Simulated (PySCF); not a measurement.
# U-wB97X/cc-pVTZ run of CaCl (SMILES [Cl][Ca])

Aim: the vertical doublet–quartet gap of CaCl at U-wB97X/cc-pVTZ, from 2 runs. The job is set up through a Python script.

The results are computed with PySCF 2.14.0.

5 further runs of the same task are left out: 1 that didn't finish, 4 set aside as unsound or not needed.

**1. Starting point**

The species is CaCl (2 atoms), meant as a doublet with charge 0. SMILES: `[Cl][Ca]`. Geometry: a GFN2-xTB relaxation, a rough one for these elements and not checked as a minimum.

Bond lengths: Cl1–Ca2 2.364 Å.

**2. A single-point energy at U-wB97X/cc-pVTZ**

File job.py:

```python
# calcium monochloride
from pyscf import gto, dft

mol = gto.Mole()
mol.atom = [
    ('Cl', (0.000000, 0.000000, 0.000000)),
    ('Ca', (0.000000, 0.000000, 2.364380)),
]
mol.basis = 'cc-pvtz'
mol.max_memory = 1860
mol.spin = 1
mol.verbose = 3
mol.build()

calc0 = dft.UKS(mol, xc='wb97x')
calc0.conv_tol = 1e-10
calc0.grids.level = 5
calc0.kernel()
if not calc0.converged:
    calc0 = calc0.newton().run(calc0.mo_coeff, calc0.mo_occ)

etot = calc0.e_tot
print(f'total energy: {etot:.8f} hartree')
```

The run is started by

```
OMP_NUM_THREADS=1 python job.py
```

Output:

```text
converged SCF energy = -1137.87587758879  <S^2> = 0.75063389  2S+1 = 2.0006338
total energy: -1137.87587759 hartree
```

Run time: 23 s. Hardware: 1 thread of Arm Neoverse V1, shared host; peak memory 0.37 GiB.

**3. The quartet, same level**

File mol.xyz:

```xyz
2
CaCl
Cl     0.000000     0.000000     0.000000
Ca     0.000000     0.000000     2.364380
```

File job.py:

```python
from pyscf import gto, dft

system = gto.M(
    atom='mol.xyz',
    verbose=3,
    basis='cc-pvtz',
    charge=0,
    max_memory=1860,
    spin=3,
)

mf = dft.UKS(system)
mf.xc = 'wb97x'
mf.conv_tol = 1e-10
mf.grids.level = 5
mf.kernel()
if not mf.converged:
    mf = mf.newton().run(mf.mo_coeff, mf.mo_occ)

etot = mf.e_tot
print(f'total energy: {etot:.8f} hartree')
```

The run is started by

```
OMP_NUM_THREADS=1 python job.py
```

Output:

```text
WARN: HOMO 0.0152996429959662 >= LUMO -0.467794867466709

WARN: HOMO -0.140624361311712 >= LUMO -0.308699771487658

WARN: HOMO -0.142644284033802 >= LUMO -0.260419166648714

WARN: HOMO -0.145213341787008 >= LUMO -0.252300855309548

WARN: HOMO -0.145667350159509 >= LUMO -0.250687531670664

WARN: HOMO -0.145773412112043 >= LUMO -0.249339506124961

WARN: HOMO -0.145864759093634 >= LUMO -0.248293125366968

WARN: HOMO -0.145939966540232 >= LUMO -0.248047321408552

WARN: HOMO -0.146034124526717 >= LUMO -0.247902688537149

WARN: HOMO -0.146274613569041 >= LUMO -0.247580883450794

WARN: HOMO -0.146934677721289 >= LUMO -0.246946832851763

WARN: HOMO -0.14750208751741 >= LUMO -0.245822928945415

WARN: HOMO -0.145656293639655 >= LUMO -0.246133923127826

WARN: HOMO -0.151698139931719 >= LUMO -0.241442744242076

WARN: HOMO -0.145283216222686 >= LUMO -0.24526350757329

WARN: HOMO -0.147394982190338 >= LUMO -0.243254375701668

WARN: HOMO -0.148338075230854 >= LUMO -0.24246485160733

WARN: HOMO -0.146980221034595 >= LUMO -0.24349451393555

WARN: HOMO -0.148148467365588 >= LUMO -0.242736503978226

WARN: HOMO -0.146712721778577 >= LUMO -0.24383902923225

WARN: HOMO -0.147447500177584 >= LUMO -0.243566866690107

WARN: HOMO -0.147821358544785 >= LUMO -0.243435117910774

WARN: HOMO -0.147530549330246 >= LUMO -0.243701704931149

WARN: HOMO -0.147704595654488 >= LUMO -0.243688703051169

WARN: HOMO -0.14769761744946 >= LUMO -0.243702634156429

WARN: HOMO -0.147683965481891 >= LUMO -0.243725598041224

WARN: HOMO -0.147682312672622 >= LUMO -0.243722333442967

WARN: HOMO -0.147684681439824 >= LUMO -0.243731095398649

WARN: HOMO -0.147682851538732 >= LUMO -0.243731288165702

WARN: HOMO -0.147682812604763 >= LUMO -0.243731840084688

WARN: HOMO -0.147682922676752 >= LUMO -0.243730392457604

WARN: HOMO -0.14768290226388 >= LUMO -0.243729369138009

WARN: HOMO -0.147682970620735 >= LUMO -0.24372955003723

WARN: HOMO -0.147683009837882 >= LUMO -0.24372990386175

WARN: HOMO -0.147683041932373 >= LUMO -0.24373016288045

WARN: HOMO -0.147683013660592 >= LUMO -0.243730223107842

WARN: HOMO -0.147683007073756 >= LUMO -0.243730174345382

WARN: HOMO -0.14768300646832 >= LUMO -0.24373016826178

converged SCF energy = -1137.62308574136  <S^2> = 3.7537398  2S+1 = 4.0018694
total energy: -1137.62308574 hartree
```

Wall time 57 s (1 thread of Arm Neoverse V1, shared host); peak memory 0.37 GiB.

**4. Summary of results**

Level: U-wB97X/cc-pVTZ.

```
                                        quantity           value
                           doublet: total energy  -1137.87588 Eh
                          doublet: dipole moment          3.29 D
     doublet: HOMO energy (highest over α and β)        -5.85 eV
      doublet: LUMO energy (lowest over α and β)         0.26 eV
                                   doublet: ⟨S²⟩           0.751
                           quartet: total energy  -1137.62309 Eh
                          quartet: dipole moment          3.53 D
     quartet: HOMO energy (highest over α and β)        -4.02 eV
                                   quartet: ⟨S²⟩           3.754
vertical energy of the quartet above the doublet        6.879 eV
```

What this shows: At this shape the quartet lies 6.88 eV (664 kJ/mol) above the doublet.
